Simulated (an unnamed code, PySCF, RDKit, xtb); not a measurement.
# Which structure has the formula [AlSi2NH7]+?, part 3 of 3

Only the formula [AlSi2NH7]+ is given (charge +1). Aim: find the structure of lowest free energy at 298.15 K, then its properties.

xtb, the unnamed code and PySCF; isolated molecules. The steps go on from the part before.

### Step 14. Density, orbitals and dipole (PBE0/def2-TZVPD)

File input.yaml:

```yaml
crystal:
  periodic: [false, false, false]
  atoms:
    - symbol: Al
      position_ang: [0.033399, 0.158273, -1.884214]
    - symbol: N
      position_ang: [-0.897320, -1.055954, -2.763270]
    - symbol: Si
      position_ang: [-0.883298, -2.255975, -1.501905]
    - symbol: Si
      position_ang: [1.237813, 2.181824, -1.209534]
    - symbol: H
      position_ang: [-0.029397, -3.448930, -1.697813]
    - symbol: H
      position_ang: [-0.037575, -1.259558, -0.593079]
    - symbol: H
      position_ang: [-2.146635, -2.498195, -0.769797]
    - symbol: H
      position_ang: [-1.333962, -1.137528, -3.675769]
    - symbol: H
      position_ang: [2.623974, 1.730655, -0.924297]
    - symbol: H
      position_ang: [0.521887, 2.675335, -0.005273]
    - symbol: H
      position_ang: [1.142884, 3.101477, -2.372021]
basis:
  gaussian:
    orbitals: def2-TZVPD
total_charge: 1
hamiltonian:
  xc: pbe0
output:
  forces: true
  orbitals: {seedname: orbitals}
```

Launch:

```sh
$ dft run input.yaml --threads 2 --pin off --max-ram 4350MiB --events-out events.jsonl --progress --plain --runs-dir runs
```

What it wrote (excerpt; [...] marks lines left out):

```text
Warning: RAYON_NUM_THREADS=2 ignored (pool sized by the plan → 2); use --threads N
Functional definition: PBE0
  name "PBE0"
[...]
1422 factors; their error is unknown
[...]
mean field -23939.97990542 eV, -879.7780344228 hartree, gradient 1.7e-5 eV, S^2 0.000000; 0 other end points of the search recorded, 0 dependent functions left out
[...]
reference -23939.97994918 eV, -879.7780360312 hartree; 27, 27 occupied and 202, 202 virtual orbitals, 1422 factors
[...]
Atom 6 at    -2.146635    -2.498195    -0.769797 Å, force     0.085929    -0.001036    -0.051512 eV/Å
Atom 7 at    -1.333962    -1.137528    -3.675769 Å, force     0.133719     0.036162     0.267786 eV/Å
Atom 8 at     2.623974     1.730655    -0.924297 Å, force    -0.092296     0.023243    -0.018468 eV/Å
Atom 9 at     0.521887     2.675335    -0.005273 Å, force     0.043579    -0.037774    -0.077834 eV/Å
Atom 10 at     1.142884     3.101477    -2.372021 Å, force     0.006243    -0.061627     0.077729 eV/Å
Dipole moment:    -0.057739    -0.035425    -0.095542 e Å
```

Run time: 5.1 s. Hardware: 2 threads of Intel Xeon 6975P-C (Granite Rapids), shared host; peak memory 0.68 GiB.

### Step 15. Frequencies after a tight-binding relaxation (GFN2-xTB)

File start.xyz:

```xyz
11
c821a
Al     0.033399     0.158273    -1.884214
N     -0.897320    -1.055954    -2.763270
Si    -0.883298    -2.255975    -1.501905
Si     1.237813     2.181824    -1.209534
H     -0.029397    -3.448930    -1.697813
H     -0.037575    -1.259558    -0.593079
H     -2.146635    -2.498195    -0.769797
H     -1.333962    -1.137528    -3.675769
H      2.623974     1.730655    -0.924297
H      0.521887     2.675335    -0.005273
H      1.142884     3.101477    -2.372021
```

Launch:

```sh
$ xtb start.xyz --gfn 2 --ohess tight --chrg 1
```

What it wrote (excerpt; [...] marks lines left out):

```text
[...]
         ::                     SUMMARY                     ::
         :::::::::::::::::::::::::::::::::::::::::::::::::::::
         :: total energy             -10.637019882598 Eh    ::
         :: gradient norm              0.000303828576 Eh/a0 ::
         :: HOMO-LUMO gap              2.788740024514 eV    ::
         ::.................................................::
         :: SCC energy               -10.737507156850 Eh    ::
         :: -> isotropic ES            0.124373281475 Eh    ::
         :: -> anisotropic ES         -0.008516290448 Eh    ::
         :: -> anisotropic XC         -0.015819553472 Eh    ::
         :: -> dispersion             -0.005653952659 Eh    ::
         :: repulsion energy           0.100487274251 Eh    ::
         :: add. restraining           0.000000000000 Eh    ::
         :: total charge               1.000000000000 e     ::
         :::::::::::::::::::::::::::::::::::::::::::::::::::::
[...]
          | TOTAL ENERGY              -10.637019882577 Eh   |
          | TOTAL ENTHALPY            -10.567544315213 Eh   |
          | TOTAL FREE ENERGY         -10.609086972678 Eh   |
          | GRADIENT NORM               0.000303659340 Eh/α |
[...]
```

### Step 16. Electronic excitations (TD-CAM-B3LYP/def2-SVPD)

An in-house driver calls PySCF's response routines at TD-CAM-B3LYP/def2-SVPD; it has no typed input.

What it wrote:

```text
coarse grid: 10280 points
cycle   1  E = -879.6526285984  dE =  2.794e-01  |g| = 5.043e-01  |ddm| = 4.119e+00
cycle   2  E = -879.6288250647  dE =  2.380e-02  |g| = 6.415e-01  |ddm| = 1.611e+00
cycle   3  E = -879.7239256098  dE = -9.510e-02  |g| = 6.948e-02  |ddm| = 7.190e-01
cycle   4  E = -879.7252547911  dE = -1.329e-03  |g| = 1.301e-02  |ddm| = 2.098e-01
cycle   5  E = -879.7253202047  dE = -6.541e-05  |g| = 2.167e-03  |ddm| = 4.162e-02
cycle   6  E = -879.7253221827  dE = -1.978e-06  |g| = 4.355e-04  |ddm| = 8.098e-03
final grid: 84344 points
cycle   7  E = -879.8382135957  dE = -5.956e-06  |g| = 1.695e-03  |ddm| = 2.872e-02
cycle   8  E = -879.8382131574  dE =  4.383e-07  |g| = 2.212e-03  |ddm| = 4.901e-03
cycle   9  E = -879.8382142214  dE = -1.064e-06  |g| = 1.237e-04  |ddm| = 2.236e-03
cycle  10  E = -879.8382142256  dE = -4.158e-09  |g| = 3.014e-05  |ddm| = 3.829e-04
cycle  11  E = -879.8382142259  dE = -3.365e-10  |g| = 4.408e-06  |ddm| = 8.863e-05
converged SCF energy = -879.8382142259

Static polarisability (au): isotropic 85.995, principal 68.521 71.324 118.139

Singlet excitations
state   eV       nm        f      main configurations
  1   5.6252    220.4   0.00000   H->L+1 0.90
  2   6.0072    206.4   0.01120   H->L 0.93
  3   6.0254    205.8   0.03052   H-1->L 0.82
  4   6.3086    196.5   0.04136   H->L+2 0.87, H-1->L 0.08
  5   6.4633    191.8   0.20521   H-1->L+1 0.53, H-1->L+2 0.41
  6   6.8577    180.8   0.57829   H-1->L+2 0.47, H-1->L+1 0.38
  7   7.4242    167.0   0.00012   H-2->L 0.73, H-4->L 0.20
  8   7.5584    164.0   0.16036   H-4->L+1 0.49, H-2->L+1 0.38

Triplet excitations (Tamm-Dancoff, eV): 4.9165 5.1027 5.2355
```

The roots found:

```
excited state  energy (eV)  strength
            1        5.625    0.0000
            2        6.007    0.0112
            3        6.025    0.0305
            4        6.309    0.0414
            5        6.463    0.2052
            6        6.858    0.5783
            7        7.424    0.0001
            8        7.558    0.1604
```

### Step 17. NMR shieldings (GIAO PBE0/pcSseg-1)

An in-house driver calls PySCF's response routines at GIAO PBE0/pcSseg-1; it has no typed input.

What it wrote:

```text
coarse grid: 10280 points
cycle   1  E = -879.6040670320  dE =  2.876e-01  |g| = 5.048e-01  |ddm| = 2.980e+00
cycle   2  E = -879.4814581812  dE =  1.226e-01  |g| = 8.723e-01  |ddm| = 1.073e+00
cycle   3  E = -879.6645109828  dE = -1.831e-01  |g| = 9.019e-02  |ddm| = 7.043e-01
cycle   4  E = -879.6666696646  dE = -2.159e-03  |g| = 1.613e-02  |ddm| = 1.218e-01
cycle   5  E = -879.6667267504  dE = -5.709e-05  |g| = 3.214e-03  |ddm| = 2.217e-02
cycle   6  E = -879.6667294441  dE = -2.694e-06  |g| = 7.536e-04  |ddm| = 4.658e-03
final grid: 84344 points
cycle   7  E = -879.6854778261  dE = -8.360e-06  |g| = 4.519e-03  |ddm| = 1.130e-02
cycle   8  E = -879.6854698258  dE =  8.000e-06  |g| = 7.455e-03  |ddm| = 7.766e-03
cycle   9  E = -879.6854818752  dE = -1.205e-05  |g| = 4.934e-04  |ddm| = 5.239e-03
cycle  10  E = -879.6854819284  dE = -5.319e-08  |g| = 7.913e-05  |ddm| = 5.881e-04
cycle  11  E = -879.6854819301  dE = -1.701e-09  |g| = 1.348e-05  |ddm| = 1.264e-04
cycle  12  E = -879.6854819302  dE = -3.479e-11  |g| = 2.762e-06  |ddm| = 1.839e-05
converged SCF energy = -879.6854819302

GIAO shielding tensors (ppm)
atom      isotropic    diamagn.    paramagn.     s11        s22        s33       span
  0 Al     422.030     796.793    -374.763    202.446    418.484    645.161    442.714
  1 N      189.847     325.536    -135.689     71.914    237.875    259.752    187.838
  2 Si     400.060     877.981    -477.921    308.912    396.936    494.333    185.422
  3 Si     465.600     879.313    -413.713    453.459    470.490    472.851     19.393
  4 H       25.727      27.340      -1.612     22.132     23.365     31.685      9.553
  5 H       26.339      37.102     -10.763     22.445     27.170     29.403      6.958
  6 H       25.727      28.285      -2.558     22.132     23.365     31.684      9.553
  7 H       27.566      28.502      -0.936     21.714     23.189     37.794     16.080
  8 H       27.024      27.877      -0.853     23.617     24.793     32.662      9.046
  9 H       27.024      28.620      -1.596     23.617     24.793     32.663      9.045
 10 H       27.041      26.760       0.281     23.611     24.768     32.742      9.131
```

Isotropic shieldings (absolute, not shifts):

```
atoms  shielding (ppm)
  Al1            422.0
   N2            189.8
  Si3            400.1
  Si4            465.6
   H5            25.73
   H6            26.34
   H7            25.73
   H8            27.57
   H9            27.02
  H10            27.02
  H11            27.04
```

### Step 18. One electron fewer at the same geometry (PBE0/def2-TZVPD)

input.yaml: that of step 14 with these lines changed.

```diff
@@ -28,7 +28,7 @@
     orbitals: def2-TZVPD
-total_charge: 1
+total_charge: 2
+magnetization:
+  spin_polarized: true
+  initial_magnetization: 1
 hamiltonian:
-  xc: pbe0
-output:
-  forces: true
-  orbitals: {seedname: orbitals}
+  xc: {name: PBE0}
```

Launch:

```sh
$ dft run input.yaml --threads 2 --pin off --max-ram 4350MiB --events-out events.jsonl --progress --plain --runs-dir runs
```

What it wrote (excerpt; [...] marks lines left out):

```text
Warning: RAYON_NUM_THREADS=2 ignored (pool sized by the plan → 2); use --threads N
[... 2 set-up lines as earlier in the session ...]
[...]
1422 factors; their error is unknown
[...]
mean field -23925.27796980 eV, -879.2377482544 hartree, gradient 1.7e-5 eV, S^2 0.764217; 7 other end points of the search recorded, 0 dependent functions left out
reference -23925.27800925 eV, -879.2377497041 hartree; 27, 26 occupied and 202, 203 virtual orbitals, 1422 factors
Total energy: -23925.27800925 eV, -879.2377497041 hartree
```

Run time: 24 s. Hardware: 2 threads of Intel Xeon 6975P-C (Granite Rapids), shared host; peak memory 1 GiB.

Difference from the parent: 14.70 eV.

### Step 19. One electron more at the same geometry (PBE0/def2-TZVPD)

File input.yaml:

```yaml
basis:
  gaussian: {orbitals: def2-TZVPD}
crystal:
  periodic: [false, false, false]
  atoms:
    - {symbol: Al, position_ang: [0.033399, 0.158273, -1.884214]}
    - {symbol: N, position_ang: [-0.897320, -1.055954, -2.763270]}
    - {symbol: Si, position_ang: [-0.883298, -2.255975, -1.501905]}
    - {symbol: Si, position_ang: [1.237813, 2.181824, -1.209534]}
    - {symbol: H, position_ang: [-0.029397, -3.448930, -1.697813]}
    - {symbol: H, position_ang: [-0.037575, -1.259558, -0.593079]}
    - {symbol: H, position_ang: [-2.146635, -2.498195, -0.769797]}
    - {symbol: H, position_ang: [-1.333962, -1.137528, -3.675769]}
    - {symbol: H, position_ang: [2.623974, 1.730655, -0.924297]}
    - {symbol: H, position_ang: [0.521887, 2.675335, -0.005273]}
    - {symbol: H, position_ang: [1.142884, 3.101477, -2.372021]}
magnetization: {spin_polarized: true, initial_magnetization: 1}
hamiltonian: {xc: {name: PBE0}}
scf: {lower_state_search: "off"}
```

Launch:

```sh
$ dft run input.yaml --threads 2 --pin off --max-ram 4350MiB --events-out events.jsonl --progress --plain --runs-dir runs
```

What it wrote (excerpt; [...] marks lines left out):

```text
Warning: RAYON_NUM_THREADS=2 ignored (pool sized by the plan → 2); use --threads N
[... 2 set-up lines as earlier in the session ...]
[...]
1422 factors; their error is unknown
[...]
mean field -23944.65985103 eV, -879.9500192518 hartree, gradient 2.7e-6 eV, S^2 0.760292; 0 other end points of the search recorded, 0 dependent functions left out
reference -23944.65989995 eV, -879.9500210498 hartree; 28, 27 occupied and 201, 202 virtual orbitals, 1422 factors
Total energy: -23944.65989995 eV, -879.9500210498 hartree
Checks for a lower state left out: stability, starts, cluster_reference, orbital_swaps, neighbouring_geometries, increment
```

Run time: 12 s. Hardware: 2 threads of Intel Xeon 6975P-C (Granite Rapids), shared host; peak memory 0.83 GiB.

Parent less the species with the added electron: 4.68 eV.

### Step 20. The triplet at the same geometry (PBE0/def2-TZVPD)

input.yaml: that of step 19 with these lines changed.

```diff
@@ -1,3 +1,4 @@
 basis:
-  gaussian: {orbitals: def2-TZVPD}
+  gaussian:
+    orbitals: def2-TZVPD
 crystal:
@@ -16,4 +17,7 @@
     - {symbol: H, position_ang: [1.142884, 3.101477, -2.372021]}
-magnetization: {spin_polarized: true, initial_magnetization: 1}
-hamiltonian: {xc: {name: PBE0}}
-scf: {lower_state_search: "off"}
+total_charge: 1
+magnetization:
+  spin_polarized: true
+  initial_magnetization: 2
+hamiltonian:
+  xc: {name: PBE0}
```

Launch:

```sh
$ dft run input.yaml --threads 2 --pin off --max-ram 4350MiB --events-out events.jsonl --progress --plain --runs-dir runs
```

What it wrote (excerpt; [...] marks lines left out):

```text
Warning: RAYON_NUM_THREADS=2 ignored (pool sized by the plan → 2); use --threads N
[... 2 set-up lines as earlier in the session ...]
[...]
1422 factors; their error is unknown
[...]
mean field -23935.29015663 eV, -879.6056893337 hartree, gradient 5.3e-6 eV, S^2 2.004595; 7 other end points of the search recorded, 0 dependent functions left out
reference -23935.29020329 eV, -879.6056910483 hartree; 28, 26 occupied and 201, 203 virtual orbitals, 1422 factors
Total energy: -23935.29020329 eV, -879.6056910483 hartree
```

Run time: 40 s. Hardware: 2 threads of Intel Xeon 6975P-C (Granite Rapids), shared host; peak memory 1.1 GiB.

It lies 4.69 eV above the singlet.

### Step 21. Outcome

What follows sums up all 3 parts.

| quantity | value |
| --- | --- |
| lowest structure found | [SiH3][Al]1[H][SiH2][NH]1 ‡, singlet, Cs |
| next finalist | [AlH2][NH][SiH][SiH3] ‡, singlet, 7.8 kcal/mol higher in G |
| share at equilibrium, among the finalists | 100.0 % |
| funnel | 67 starts, 60 minima at GFN2-xTB, 17 screening runs, 5 rescued, 6 relaxed, 3 ranked |
| harmonic wavenumbers, lowest and highest (PBE0-D3(BJ)/pcseg-1) | 30 and 3633 cm⁻¹ |
| rotational constants, same geometry | 0.4255, 0.03969, 0.03731 cm⁻¹ |
| HOMO energy (PBE0/def2-TZVPD) | -12.80 eV |
| LUMO energy (PBE0/def2-TZVPD) | -6.21 eV |
| HOMO–LUMO gap (PBE0/def2-TZVPD) | 6.59 eV |
| lowest excitation (TD-CAM-B3LYP/def2-SVPD) | 5.63 eV (f = 0.000) |
| strongest of the states computed, same level | 6.86 eV (f = 0.578) |
| lowest triplet excitation, same level, Tamm-Dancoff | 4.92 eV |
| vertical ionisation energy | 14.70 eV |
| vertical recombination energy (electron added) | 4.68 eV |
| vertical triplet less singlet | +4.69 eV |

`[SiH3][Al]1[H][SiH2][NH]1` ‡ comes out lowest. Among the finalists first place is clear (7.8 kcal/mol); structures outside the list aren't covered. PBE0-D3(BJ)/pcseg-1, HF/def2-SVP and MP2/def2-SVP already put its bonding pattern lowest among the structures in one piece. 2 minima inside the window were never screened. The search is not exhaustive (a finite list of starts, one conformer a finalist), so a lower isomer can't be ruled out. Patterns outside the rules of the enumeration were met only by chance.

‡ marks the bonded skeleton alone, with all bonds drawn single: no Lewis structure was assigned that passes a check against the bond lengths.
